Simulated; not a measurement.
**Zn2B3: a trial structure relaxed**

Where does Zn2B3 go from the start given, Ni3S2 type (R32, No. 155)?

Computed with an electronic-structure code (DFT PBE, scalar-relativistic, plane waves, PAW, unless a step's input says otherwise).

**1. The system as given**

Symmetry: R32, No. 155, trigonal system. The conventional cell has a = 4.997 Å, b = 4.997 Å, c = 6.207 Å, α = 90.00°, β = 90.00°, γ = 120.00°. Zn (site symmetry 3) is surrounded by 6 B at 1.96 to 2.00 Å. B (site symmetry 2) has 4 Zn at 1.96 to 2.00 Å as nearest neighbours.

Coordinates:

```xyz
5
Lattice="2.4987 1.4426 2.0691 -2.4987 1.4426 2.0691 0.0000 -2.8852 2.0691" Properties=species:S:1:pos:R:3 pbc="T T T"
Zn    0.0000    0.0000    1.5649
Zn    0.0000    0.0000    4.6425
B     0.6374   -1.1040    3.1037
B     0.6374    1.1040    3.1037
B    -1.2748    0.0000    3.1037
```

**2. A first look at the start**

The input, input.yaml:

```yaml
crystal:
  lattice:
    - [2.4986799367, 1.4426135341, 2.0691286624]
    - [-2.4986799367, 1.4426135341, 2.0691286624]
    - [0.0, -2.8852270681, 2.0691286624]
  atoms:
    - { symbol: Zn, position: [0.2521, 0.2521, 0.2521] }
    - { symbol: Zn, position: [0.7479, 0.7479, 0.7479] }
    - { symbol: B, position: [0.5, 0.2449, 0.7551] }
    - { symbol: B, position: [0.7551, 0.5, 0.2449] }
    - { symbol: B, position: [0.2449, 0.7551, 0.5] }
basis:
  ecutwfc: 420
kpoints:
  mp_grid: { grid: [6, 6, 6] }
hamiltonian:
  xc: pbe
scf:
  occupations: { method: gaussian, width: 0.1 }
  lower_state_search: "off"
output:
  forces: true
  stress: true
  eigenvalues: true
```

On the command line:

```
> dft run input.yaml --threads 1 --pin off --max-ram 2560MiB --backend cpu --events-out ev --progress --plain --runs-dir out
```

Output (excerpt; [...] marks lines left out):

```text
Warning: RAYON_NUM_THREADS=1 ignored (pool sized by the plan → 1); use --threads N
[...]
Pseudopotentials: kind: paw
Pseudopotential: Zn, paw, valence charge 12, recommended cutoff 420 eV (normal), Zn.paw
Pseudopotential: B, paw, valence charge 3, recommended cutoff 420 eV (normal), B.paw
Functional definition: PBE
[...]
Crystal: 5 atoms, lattice volume = 44.751 Å³
Basis set: ecut = 420 eV, 871 PW (Γ), exchange–correlation on 48×48×48 points (8 copies of the dense FFT grid, shifted against one another)
Bands: 22, of which v1, the nominal top of the filled ones, is band 17 counted from 1 (16 counted from 0)
Symmetry: 6 space group operations
Space group: R32 (ITA 155), of the structure as read, at distance tolerance 3.6e-5 Å
k-points: 32 of 216 (time reversal used)
[...]
SCF iter   1: F=—  HF=-7097.883870 eV  |F-HF|=—  |Δ(HF+E_count)|=         —  Δρ=6.26e-3  dr2=1.11e-2  ethr=1.77e-3  ⟨swp⟩=5.3  Hψ=3428  notcnv=0
[...]
SCF iter   7: F=-7097.881767 eV  HF=-7097.881767 eV  |F-HF|=3.07e-9  |Δ(HF+E_count)|=   2.32e-8  Δρ=2.46e-6  dr2=1.47e-9  ethr=3.03e-10  ⟨swp⟩=4.2  Hψ=2473  notcnv=0
[...]
SCF converged after 7 iterations
Free energy (F): -7097.881767 eV
[...]
E sigma→0 (E₀):  -7097.880046 eV
Entropy (-TS):   -0.003442 eV (-0.688 meV/atom)
Fermi energy:    12.838415 eV
[...]
--- Forces (eV/Å), atoms counted from 1 ---
  atom   1  Zn     0.00000000    -0.00000000    -2.49619249
  atom   2  Zn     0.00000000     0.00000000     2.49619249
  atom   3  B     -0.41665967     0.72167572    -0.00000000
  atom   4  B     -0.41665967    -0.72167572     0.00000000
  atom   5  B      0.83331934    -0.00000000     0.00000000
[...]
--- Stress (GPa, compression-positive) ---
       48.310532      -0.000000       0.000000
       -0.000000      48.310532      -0.000000
        0.000000      -0.000000      37.725304
  P = ⅓ Tr σ = 44.7821 GPa (447.821 kbar)
--- Band table (eV; the first three rows and the last of 32) ---
  k-point 0: bands = ["-1.9318", "2.8053", "2.8053", "3.5232", "3.7195", "3.7195", "4.1173", "4.1173", "4.4265", "4.4265", "4.4377", "7.9074", "7.9074", "8.4354", "10.4208", "11.6706", "11.6706", "16.4913", "16.4913", "17.4609", "17.4609", "17.7053"]
[...]
```

Wall time 3.6 s (1 thread of Arm Neoverse V1, shared host); peak memory 0.31 GiB.

The probe gives pressure 44.8 GPa, largest force 2.50 eV/Å, gap on this mesh none (metal). Stress or forces are large, so a loose relaxation on a coarse mesh comes first.

**3. Coarse relaxation**

input.yaml, as its differences from that of step 2:

```diff
@@ -24 +24,6 @@
   eigenvalues: true
+relax:
+  adjacent_minimum: "off"
+  f_tol: 0.04
+  max_steps: 70
+  cell: { stress_tol: 0.4 }
```

On the command line:

```
> dft run input.yaml --threads 1 --pin off --max-ram 2560MiB --backend cpu --events-out ev --progress --plain --runs-dir out
```

Output:

```text
Warning: RAYON_NUM_THREADS=1 ignored (pool sized by the plan → 1); use --threads N
Engine: dft, aarch64-unknown-linux-gnu
[... 4 set-up lines as earlier in the session ...]
  parameter kappa = 0.804
  parameter beta = 0.06672455060314922
  exchange = pbe_x(kappa = kappa, mu = beta*pi^2/3)
  correlation = pbe_c(beta = beta)
Crystal: 5 atoms, lattice volume = 44.751 Å³
Basis set: ecut = 420 eV, 871 PW (Γ), exchange–correlation on 48×48×48 points (8 copies of the dense FFT grid, shifted against one another)
Bands: 22, of which v1, the nominal top of the filled ones, is band 17 counted from 1 (16 counted from 0)
[... 2 set-up lines as earlier in the session ...]
k-points: 32 of 216 (time reversal used)
Non-local potential: Zn, projectors of the file, l = 0: 2, l = 1: 2, l = 2: 3, l = 3: 1
Non-local potential: B, projectors of the file, l = 0: 2, l = 1: 2, l = 2: 1
PAW form: soft (Blöchl's): semilocal exchange-correlation on the pseudo side does not see the compensation charge
PAW one-centre angular grid: Zn, 590 points (default); XC on 64 Gauss nodes
PAW one-centre angular grid: B, 110 points (default); XC on 64 Gauss nodes
Initial density: superposition of atomic densities (neutral atoms: chi_scale 0, normalization atom), corrected by the library's trained network
Initial wavefunctions: pseudopotential atomic-orbital guess
Functional: x = pbe(κ = 0.804, μ = 0.2195149727645171), c = pbe(β = 0.06672455060314922)
SCF iter   1: F=—  HF=-7097.883869 eV  |F-HF|=—  |Δ(HF+E_count)|=         —  Δρ=6.26e-3  dr2=1.11e-2  ethr=1.77e-3  ⟨swp⟩=5.3  Hψ=3428  notcnv=0
preconditioner: auto → Resta (q_TF=auto, 2.593 Å⁻¹)  ε∞=8.7  [insulator: Δε(μ)=0.225 eV  Ē_g=11.494 eV  σ=0.100 eV  W_gap=0.83  n_scr=18 (ndim 8)  ℏωp=31.9 eV  f_vac=0.000  D(μ)=0.70/eV (n_scr^D=0)  ε∞_Penn≈8.7]
SCF iter   2: F=—  HF=-7097.882510 eV  |F-HF|=—  |Δ(HF+E_count)|=   1.36e-3  Δρ=3.66e-3  dr2=3.77e-3  ethr=3.36e-5  ⟨swp⟩=2.1  Hψ=1414  notcnv=0
SCF iter   3: F=—  HF=-7097.882655 eV  |F-HF|=—  |Δ(HF+E_count)|=   1.45e-4  Δρ=2.72e-3  dr2=1.91e-3  ethr=1.14e-5  ⟨swp⟩=2.0  Hψ=1171  notcnv=0
SCF iter   4: F=—  HF=-7097.881747 eV  |F-HF|=—  |Δ(HF+E_count)|=   9.08e-4  Δρ=2.58e-4  dr2=2.68e-5  ethr=5.79e-6  ⟨swp⟩=2.0  Hψ=1145  notcnv=0
SCF iter   5: F=—  HF=-7097.881767 eV  |F-HF|=—  |Δ(HF+E_count)|=   1.93e-5  Δρ=5.18e-5  dr2=7.48e-7  ethr=8.11e-8  ⟨swp⟩=2.0  Hψ=1199  notcnv=0
SCF iter   6: F=—  HF=-7097.881767 eV  |F-HF|=—  |Δ(HF+E_count)|=   3.25e-7  Δρ=2.86e-5  dr2=2.29e-7  ethr=3.03e-10  ⟨swp⟩=7.2  Hψ=3267  notcnv=0
SCF iter   7: F=-7097.881767 eV  HF=-7097.881767 eV  |F-HF|=3.07e-9  |Δ(HF+E_count)|=   2.32e-8  Δρ=2.46e-6  dr2=1.47e-9  ethr=3.03e-10  ⟨swp⟩=4.2  Hψ=2473  notcnv=0
SCF 1 converged in 7 iterations: F = -7097.881767 eV  dr2 = 1.47e-9
relax step   1: F+E_penalty+E_count = -7097.88176691 eV  Δ(F+E_penalty+E_count) = +0.000e0 eV  max|allowed force component| = 2.496e0 eV/Å  Δτ_max = 0.0000 Å  P = +44.782 GPa  Ω = 44.751 Å³  (7 SCF iters, dr2 threshold 1.00e-7 eV, accepted)
Crystal: 5 atoms, lattice volume = 48.097 Å³
Basis set: ecut = 420 eV, 931 PW (Γ), exchange–correlation on 48×48×48 points (8 copies of the dense FFT grid, shifted against one another)
Initial density: handed on by an earlier stage of this run
Initial wavefunctions: those handed on with the density
iter 1 solved again at ethr=6.53e-4 eV; its pass at ethr=3.10e-3 eV (dr2=2.15e-1 eV) is discarded
SCF iter   1: F=—  HF=-7099.122836 eV  |F-HF|=—  |Δ(HF+E_count)|=         —  Δρ=2.45e-2  dr2=2.17e-1  ethr=6.53e-4  ⟨swp⟩=1.0  Hψ=4710  notcnv=0
preconditioner: auto → Kerker (q_TF=auto, 2.562 Å⁻¹)  [metal: Δε(μ)=0.070 eV  Ē_g=11.286 eV  σ=0.100 eV  W_gap=0.38  n_scr=18 (ndim 8)  ℏωp=30.8 eV  f_vac=0.000  D(μ)=0.84/eV (n_scr^D=6)]
SCF iter   2: F=—  HF=-7099.069954 eV  |F-HF|=—  |Δ(HF+E_count)|=   5.29e-2  Δρ=7.50e-3  dr2=2.36e-2  ethr=6.53e-4  ⟨swp⟩=2.5  Hψ=1362  notcnv=0
SCF iter   3: F=—  HF=-7099.055315 eV  |F-HF|=—  |Δ(HF+E_count)|=   1.46e-2  Δρ=6.19e-3  dr2=1.74e-2  ethr=7.16e-5  ⟨swp⟩=2.0  Hψ=1551  notcnv=0  defer=12
SCF iter   4: F=—  HF=-7099.049969 eV  |F-HF|=—  |Δ(HF+E_count)|=   5.35e-3  Δρ=1.65e-3  dr2=5.79e-4  ethr=5.26e-5  ⟨swp⟩=2.0  Hψ=1241  notcnv=0  defer=12
SCF iter   5: F=—  HF=-7099.050441 eV  |F-HF|=—  |Δ(HF+E_count)|=   4.72e-4  Δρ=2.83e-4  dr2=4.53e-5  ethr=1.75e-6  ⟨swp⟩=2.0  Hψ=1084  notcnv=0  defer=12
SCF iter   6: F=—  HF=-7099.050457 eV  |F-HF|=—  |Δ(HF+E_count)|=   1.56e-5  Δρ=7.39e-5  dr2=2.48e-6  ethr=1.37e-7  ⟨swp⟩=2.1  Hψ=1204  notcnv=0  defer=12
SCF iter   7: F=-7099.050458 eV  HF=-7099.050458 eV  |F-HF|=3.32e-8  |Δ(HF+E_count)|=   1.33e-6  Δρ=2.16e-5  dr2=2.22e-7  ethr=1.52e-9  ⟨swp⟩=8.4  Hψ=3893  notcnv=0
SCF 2 converged in 7 iterations: F = -7099.050458 eV  dr2 = 2.22e-7
relax step   2: F+E_penalty+E_count = -7099.05045792 eV  Δ(F+E_penalty+E_count) = -1.169e0 eV  max|allowed force component| = 2.162e0 eV/Å  Δτ_max = 0.0744 Å  P = +22.495 GPa  Ω = 48.097 Å³  energy of the carried Pulay correction = -8.081e-3 eV  (7 SCF iters, dr2 threshold 5.00e-7 eV, accepted)
Crystal: 5 atoms, lattice volume = 51.339 Å³
Basis set: ecut = 420 eV, 997 PW (Γ), exchange–correlation on 48×48×48 points (8 copies of the dense FFT grid, shifted against one another)
iter 1 solved again at ethr=7.80e-4 eV; its pass at ethr=3.10e-3 eV (dr2=2.57e-1 eV) is discarded
SCF iter   1: F=—  HF=-7100.279774 eV  |F-HF|=—  |Δ(HF+E_count)|=         —  Δρ=2.57e-2  dr2=2.60e-1  ethr=7.80e-4  ⟨swp⟩=1.0  Hψ=4915  notcnv=0
preconditioner: auto → Kerker (q_TF=auto, 2.535 Å⁻¹)  [metal: Δε(μ)=0.015 eV  Ē_g=10.797 eV  σ=0.100 eV  W_gap=0.08  n_scr=18 (ndim 8)  ℏωp=29.8 eV  f_vac=0.000  D(μ)=2.00/eV (n_scr^D=18)]
SCF iter   2: F=—  HF=-7100.220411 eV  |F-HF|=—  |Δ(HF+E_count)|=   5.94e-2  Δρ=1.14e-2  dr2=5.87e-2  ethr=7.80e-4  ⟨swp⟩=2.5  Hψ=1320  notcnv=0
SCF iter   3: F=—  HF=-7100.202987 eV  |F-HF|=—  |Δ(HF+E_count)|=   1.74e-2  Δρ=7.76e-3  dr2=2.39e-2  ethr=1.78e-4  ⟨swp⟩=2.0  Hψ=1609  notcnv=0  defer=26
SCF iter   4: F=—  HF=-7100.194768 eV  |F-HF|=—  |Δ(HF+E_count)|=   8.22e-3  Δρ=1.84e-3  dr2=8.93e-4  ethr=7.26e-5  ⟨swp⟩=2.0  Hψ=1319  notcnv=0  defer=26
SCF iter   5: F=—  HF=-7100.195194 eV  |F-HF|=—  |Δ(HF+E_count)|=   4.25e-4  Δρ=3.72e-4  dr2=7.22e-5  ethr=2.71e-6  ⟨swp⟩=2.1  Hψ=1131  notcnv=0  defer=26
SCF iter   6: F=—  HF=-7100.195241 eV  |F-HF|=—  |Δ(HF+E_count)|=   4.79e-5  Δρ=8.54e-5  dr2=2.98e-6  ethr=2.19e-7  ⟨swp⟩=2.7  Hψ=1217  notcnv=0  defer=26
SCF iter   7: F=-7100.195243 eV  HF=-7100.195243 eV  |F-HF|=4.54e-8  |Δ(HF+E_count)|=   1.72e-6  Δρ=2.92e-5  dr2=3.42e-7  ethr=1.52e-9  ⟨swp⟩=9.0  Hψ=4042  notcnv=0
SCF 3 converged in 7 iterations: F = -7100.195243 eV  dr2 = 3.42e-7
relax step   3: F+E_penalty+E_count = -7100.19524322 eV  Δ(F+E_penalty+E_count) = -1.145e0 eV  max|allowed force component| = 1.221e0 eV/Å  Δτ_max = 0.1960 Å  P = +2.488 GPa  Ω = 51.339 Å³  energy of the carried Pulay correction = -1.537e-2 eV  (7 SCF iters, dr2 threshold 5.00e-7 eV, accepted)
[... from here on, the SCF cycles and remarks between the steps are left out ...]
relax step   4: F+E_penalty+E_count = -7101.20491591 eV  Δ(F+E_penalty+E_count) = -1.010e0 eV  max|allowed force component| = 1.125e0 eV/Å  Δτ_max = 0.1951 Å  P = -2.122 GPa  Ω = 53.020 Å³  energy of the carried Pulay correction = -1.897e-2 eV  (7 SCF iters, dr2 threshold 5.00e-7 eV, accepted)
relax step   5: F+E_penalty+E_count = -7101.64122620 eV  Δ(F+E_penalty+E_count) = -4.363e-1 eV  max|allowed force component| = 1.197e0 eV/Å  Δτ_max = 0.0771 Å  P = +1.501 GPa  Ω = 54.063 Å³  energy of the carried Pulay correction = -2.114e-2 eV  (7 SCF iters, dr2 threshold 5.00e-7 eV, accepted)
relax step   6: F+E_penalty+E_count = -7102.02186356 eV  Δ(F+E_penalty+E_count) = -3.806e-1 eV  max|allowed force component| = 5.746e-1 eV/Å  Δτ_max = 0.0242 Å  P = +1.433 GPa  Ω = 53.786 Å³  energy of the carried Pulay correction = -2.056e-2 eV  (6 SCF iters, dr2 threshold 5.00e-7 eV, accepted)
relax step   7: F+E_penalty+E_count = -7102.15143302 eV  Δ(F+E_penalty+E_count) = -1.296e-1 eV  max|allowed force component| = 1.467e-1 eV/Å  Δτ_max = 0.0364 Å  P = +0.531 GPa  Ω = 54.810 Å³  energy of the carried Pulay correction = -2.266e-2 eV  (7 SCF iters, dr2 threshold 5.00e-7 eV, accepted)
relax step   8: F+E_penalty+E_count = -7102.18246970 eV  Δ(F+E_penalty+E_count) = -3.104e-2 eV  max|allowed force component| = 1.569e-2 eV/Å  Δτ_max = 0.0441 Å  P = -0.220 GPa  Ω = 55.757 Å³  energy of the carried Pulay correction = -2.456e-2 eV  (6 SCF iters, dr2 threshold 5.00e-7 eV, accepted)
relax step   9: F+E_penalty+E_count = -7102.18322215 eV  Δ(F+E_penalty+E_count) = -7.524e-4 eV  max|allowed force component| = 1.188e-1 eV/Å  Δτ_max = 0.0142 Å  P = +0.473 GPa  Ω = 55.862 Å³  energy of the carried Pulay correction = -2.477e-2 eV  (5 SCF iters, dr2 threshold 5.00e-7 eV, accepted)
relax step  10: F+E_penalty+E_count = -7102.18465731 eV  Δ(F+E_penalty+E_count) = -1.435e-3 eV  max|allowed force component| = 3.646e-2 eV/Å  Δτ_max = 0.0023 Å  P = -0.113 GPa  Ω = 55.896 Å³  energy of the carried Pulay correction = -2.484e-2 eV  (5 SCF iters, dr2 threshold 5.00e-7 eV, accepted)
relax step  11: F+E_penalty+E_count = -7102.25571411 eV  Δ(F+E_penalty+E_count) = -7.106e-2 eV  max|allowed force component| = 4.183e-2 eV/Å  Δτ_max = 0.0000 Å  P = +1.196 GPa  Ω = 55.896 Å³  stress off target by 3.16e0 GPa  SCF on the basis re-selected at this cell (its energy is not comparable with the rows above)  (7 SCF iters)
relax step  12: F+E_penalty+E_count = -7102.27154661 eV  Δ(F+E_penalty+E_count) = -1.583e-2 eV  max|allowed force component| = 6.192e-2 eV/Å  Δτ_max = 0.0140 Å  P = +0.143 GPa  Ω = 57.214 Å³  energy of the carried Pulay correction = -1.730e-3 eV  (6 SCF iters, dr2 threshold 5.00e-7 eV, accepted)
relax step  13: F+E_penalty+E_count = -7102.27559418 eV  Δ(F+E_penalty+E_count) = -4.048e-3 eV  max|allowed force component| = 5.072e-2 eV/Å  Δτ_max = 0.0302 Å  P = +0.318 GPa  Ω = 57.614 Å³  energy of the carried Pulay correction = -2.238e-3 eV  (6 SCF iters, dr2 threshold 5.00e-7 eV, accepted)
relax step  14: F+E_penalty+E_count = -7102.27557079 eV  Δ(F+E_penalty+E_count) = +2.339e-5 eV  max|allowed force component| = 2.365e-3 eV/Å  Δτ_max = 0.0017 Å  P = +0.015 GPa  Ω = 57.820 Å³  energy of the carried Pulay correction = -2.547e-3 eV  (5 SCF iters, dr2 threshold 1.61e-7 eV, accepted)
iter 1 solved again at ethr=6.37e-8 eV; its pass at ethr=3.10e-3 eV (dr2=2.10e-5 eV) is discarded
SCF iter   1: F=—  HF=-7102.277425 eV  |F-HF|=—  |Δ(HF+E_count)|=         —  Δρ=5.05e-4  dr2=3.89e-6  ethr=6.37e-8  ⟨swp⟩=3.0  Hψ=5156  notcnv=0
preconditioner: auto → Kerker (q_TF=auto, 2.485 Å⁻¹)  [metal: Δε(μ)=0.101 eV  Ē_g=10.307 eV  σ=0.100 eV  W_gap=0.48  n_scr=20 (ndim 8)  ℏωp=28.1 eV  f_vac=0.000  D(μ)=1.65/eV (n_scr^D=12)]
SCF iter   2: F=—  HF=-7102.278092 eV  |F-HF|=—  |Δ(HF+E_count)|=   6.67e-4  Δρ=2.65e-4  dr2=2.45e-6  ethr=1.18e-8  ⟨swp⟩=2.0  Hψ=1187  notcnv=0
SCF iter   3: F=—  HF=-7102.278291 eV  |F-HF|=—  |Δ(HF+E_count)|=   1.99e-4  Δρ=9.23e-5  dr2=1.53e-7  ethr=7.44e-9  ⟨swp⟩=2.1  Hψ=1108  notcnv=0
SCF iter   4: F=—  HF=-7102.278319 eV  |F-HF|=—  |Δ(HF+E_count)|=   2.88e-5  Δρ=5.37e-6  dr2=9.76e-9  ethr=4.63e-10  ⟨swp⟩=2.0  Hψ=1236  notcnv=0
SCF iter   5: F=-7102.278319 eV  HF=-7102.278319 eV  |F-HF|=5.44e-9  |Δ(HF+E_count)|=   5.01e-8  Δρ=2.56e-6  dr2=1.82e-9  ethr=9.70e-12  ⟨swp⟩=4.5  Hψ=2509  notcnv=0
SCF 15 converged in 5 iterations: F = -7102.278319 eV  dr2 = 1.82e-9
relax step  15: F+E_penalty+E_count = -7102.27831941 eV  Δ(F+E_penalty+E_count) = -2.749e-3 eV  max|allowed force component| = 4.408e-3 eV/Å  Δτ_max = 0.0000 Å  P = +0.005 GPa  Ω = 57.820 Å³  stress off target by 9.49e-2 GPa  SCF on the basis re-selected at this cell (its energy is not comparable with the rows above)  (5 SCF iters)
basis re-selected at this cell: Δ(F+E_penalty+E_count) = -2.749e-3 eV, ΔP = -0.010 GPa vs the last step (what re-selecting the basis moved, of the pressure what is left beyond the Pulay correction that the steps carried, after the strain that the cell walked since its last selection, with what the two solves' SCF thresholds leave and, on support functions, any second-order correction that the steps lacked; it is no measure of the basis error at this ecutwfc). This SCF's stress stands 9.49e-2 GPa from its target on what of the cell is left free (relax.cell.stress_tol is 4.00e-1 GPa) and its largest allowed force component is 4.41e-3 eV/Å (relax.f_tol is 4.00e-2 eV/Å): within both
SCF converged after 5 iterations
Free energy (F): -7102.278319 eV
Harris-Foulkes:  -7102.278319 eV  (|F-HF|=5.44e-9)
Internal energy: -7102.270089 eV  (E = F + TS)
E sigma→0 (E₀):  -7102.274204 eV
Entropy (-TS):   -0.008230 eV (-1.646 meV/atom)
Fermi energy:    8.449953 eV
--- Per-component energies (eV) ---
  E_band       = 78.412722
  E_kinetic    = 400.250648
  E_local      = -3529.459418  (includes V_loc(G=0)·N_el)
  E_nonlocal   = 1259.358930
  E_hartree    = 1478.108168
  E_xc         = -368.734737
  E_vxc        = -215.633429  (∫ρ·V_xc dr)
  E_paw        = -3885.978173  (= ΣΔE_a)
  E_vpaw       = -792.321596  (= ΣTr[D̂ρ^β])
  E_aug_tail   = -0.000707  (compensation charges beyond the density's cutoff)
  E_ewald      = -2455.814799
  E_smearing   = -0.008230  (= −TS)
  E_closure    = -0.000000  (closes the sum)
  Σ components = -7102.278319   (vs F -7102.278319, Δ=0.00e0)
--- Forces (eV/Å), atoms counted from 1 ---
  atom   1  Zn    -0.00000000    -0.00000000    -0.00440764
  atom   2  Zn     0.00000000     0.00000000     0.00440764
  atom   3  B      0.00035410    -0.00061332     0.00000000
  atom   4  B      0.00035410     0.00061332    -0.00000000
  atom   5  B     -0.00070820     0.00000000    -0.00000000
  max |Σ_I F_I| component: 1.20e-16 eV/Å
--- Stress (GPa, compression-positive) ---
       -0.040454       0.000000      -0.000000
        0.000000      -0.040454       0.000000
       -0.000000       0.000000       0.094932
  P = ⅓ Tr σ = 0.0047 GPa (0.047 kbar)
--- Band table (eV; the first three rows and the last of 32) ---
  k-point 0: bands = ["-4.0523", "0.8894", "0.8894", "1.1059", "1.4872", "1.4872", "1.5549", "1.6767", "1.6767", "1.7676", "1.7676", "3.0419", "6.0172", "6.0172", "6.4128", "6.4128", "6.4995", "11.6026", "12.0331", "12.0331", "13.9572", "16.9566"]
  k-point 1: bands = ["-3.8824", "0.7192", "0.9466", "1.1994", "1.4295", "1.4811", "1.5933", "1.6073", "1.6758", "1.7652", "1.7835", "2.8057", "4.7388", "5.7744", "6.4121", "6.8832", "8.3233", "10.7704", "11.6050", "12.6532", "14.0759", "15.8533"]
  k-point 2: bands = ["-3.4648", "0.3259", "1.0757", "1.2850", "1.3582", "1.4470", "1.5250", "1.6141", "1.6875", "1.7289", "1.7752", "2.0682", "4.5537", "5.6094", "6.6384", "7.6399", "8.6038", "10.5488", "11.6556", "12.8431", "13.6658", "14.9781"]
  k-point 31: bands = ["-2.3787", "0.8325", "0.8325", "1.5140", "1.5595", "1.5595", "1.6416", "1.6416", "1.7276", "1.7474", "1.7474", "2.4647", "3.9577", "4.5331", "4.5331", "5.9196", "5.9196", "7.9503", "14.4318", "14.4318", "14.6784", "17.7333"]
--- Relaxed structure (13 steps of the walk, 13 accepted, 2 SCFs on fresh bases) ---
  F+E_penalty+E_count = -7102.27831941 eV   max|allowed force component| = 4.408e-3 eV/Å   (the final SCF, on the basis selected at the relaxed cell)
  cell:  # Å, volume = 57.8203 Å³
    - [2.536541538117596, 1.464472939863758, 2.5942141045510287]
    - [-2.536541538117596, 1.464472939863758, 2.5942141045510287]
    - [-2.4529826387253126e-33, -2.9289458796648273, 2.5942141045864178]
  atoms:
    - { symbol: Zn, position: [0.20395745570359317, 0.20395745570359317, 0.2039574557035932] }
    - { symbol: Zn, position: [0.7960425442964072, 0.7960425442964072, 0.7960425442964075] }
    - { symbol: B, position: [0.5000000000000001, 0.31229966325086755, 0.6877003367491326] }
    - { symbol: B, position: [0.6877003367491323, 0.49999999999999983, 0.31229966325086755] }
    - { symbol: B, position: [0.3122996632508675, 0.6877003367491324, 0.5] }
```

It took 69 s on 1 thread of Arm Neoverse V1, shared host; peak memory 0.34 GiB.

The steps of the relaxation:

| step | energy from step 1 (eV/cell) | largest force component (eV/Å) | pressure (GPa) | volume (Å³) |
| --- | --- | --- | --- | --- |
| 1 | 0.0000 | 2.4962 | 44.78 | 44.75 |
| 2 | -1.1687 | 2.1615 | 22.50 | 48.10 |
| 3 | -2.3135 | 1.2208 | 2.49 | 51.34 |
| 4 | -3.3231 | 1.1252 | -2.12 | 53.02 |
| 5 | -3.7595 | 1.1966 | 1.50 | 54.06 |
| 6 | -4.1401 | 0.5746 | 1.43 | 53.79 |
| 7 | -4.2697 | 0.1467 | 0.53 | 54.81 |
| 8 | -4.3007 | 0.0157 | -0.22 | 55.76 |
| 9 | -4.3015 | 0.1188 | 0.47 | 55.86 |
| 10 | -4.3029 | 0.0365 | -0.11 | 55.90 |
| 11 | -4.3739 | 0.0418 | 1.20 | 55.90 |
| 12 | -4.3898 | 0.0619 | 0.14 | 57.21 |
| 13 | -4.3938 | 0.0507 | 0.32 | 57.61 |
| 14 | -4.3938 | 0.0024 | 0.01 | 57.82 |
| 15 | -4.3966 | 0.0044 | 0.00 | 57.82 |

Step 1 is the start. Steps 11, 15 each repeat the geometry before them on a plane-wave basis chosen anew, so the energy can jump there without any move.

Lengths and angles in the start's conventional setting:

|  | before | after | change |
| --- | --- | --- | --- |
| a (Å) | 4.997 | 5.073 | +1.5 % |
| b (Å) | 4.997 | 5.073 | +1.5 % |
| c (Å) | 6.207 | 7.783 | +25.4 % |
| volume (Å³/atom) | 8.95 | 11.56 | +29.2 % |
| shortest distance (Å) | 1.965 | 1.649 | -16.1 % |
| space group (0.01 Å) | R32 | R32 | same |

Forces and stress were held to the start's 6 operations: a distortion of lower symmetry was not tested.

[end of part 1 of 2]
